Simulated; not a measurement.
Working through an atomisation energy of C₂H₇BO, SMILES BCCO

Computed with the Python package of the program (0.2.0).

Typed at the interpreter:
```pycon
>>> from collections import Counter
>>> import dft as az
>>> def single_point(molecule, charge=0, unpaired=0):
...     calc = (
...         molecule.calculation()
...         .basis(gaussian='def2-TZVPP')
...         .correlation('MP2')
...     )
...     if charge:
...         calc = calc.charge(charge)
...     if unpaired:
...         calc = calc.spin('collinear', total=unpaired)
...     return calc.run().report['free_energy_ev']
...
>>> mol = (
...     az.Crystal.molecule()
...     .atom('B', (-0.016, 1.3855, -0.9117))
...     .atom('C', (-0.5745, 0.0691, -0.2615))
...     .atom('C', (0.5409, -0.683, 0.4034))
...     .atom('O', (0.1751, -1.8749, 0.9601))
...     .atom('H', (1.0736, 1.7442, -0.877))
...     .atom('H', (-0.8327, 2.1444, -1.4885))
...     .atom('H', (-0.9929, -0.5616, -1.049))
...     .atom('H', (-1.3153, 0.3324, 0.4817))
...     .atom('H', (1.0427, -0.0407, 1.2553))
...     .atom('H', (1.3598, -0.9254, -0.3092))
...     .atom('H', (-0.3953, -1.647, 1.8171))
... )
>>> unpaired = {'B': 1, 'C': 2, 'O': 2, 'H': 1}
>>> counts = Counter(site.symbol for site in mol.cartesian_sites)
>>> atom_energy = {s: single_point(az.Crystal.molecule().atom(s, (0, 0, 0)), 0, unpaired[s]) for s in counts}
>>> whole = single_point(mol, 0, 0)
>>> for s, e in atom_energy.items():
...     print(f'{s:2s} x{counts[s]}  {e:14.5f} eV')
...
B  x1      -668.74255 eV
C  x2     -1027.46354 eV
O  x1     -2039.69184 eV
H  x7       -13.60052 eV
>>> print(f'C2H7BO: {whole:.5f} eV')
C2H7BO: -4900.04966 eV
>>> split = sum(counts[s] * e for s, e in atom_energy.items()) - whole
>>> print(f'atomisation energy (no zero-point term): {23.060548 * split:.1f} kcal/mol, {split / sum(counts.values()):.3f} eV an atom')
atomisation energy (no zero-point term): 956.7 kcal/mol, 3.771 eV an atom
```

956.7 kcal/mol from the electronic energies, without the zero-point term.

Caveats:
- The settings weren't tested for convergence.
- The geometry is a force-field or estimated start, not a minimum of this method, and the basis set is short of its limit. All parts are taken at fixed geometry, without zero-point energy.
- The whole script took 5.8 s on 1 thread of AMD EPYC 7B13 (Zen 3), with other jobs on the host, peak memory 0.51 GiB.
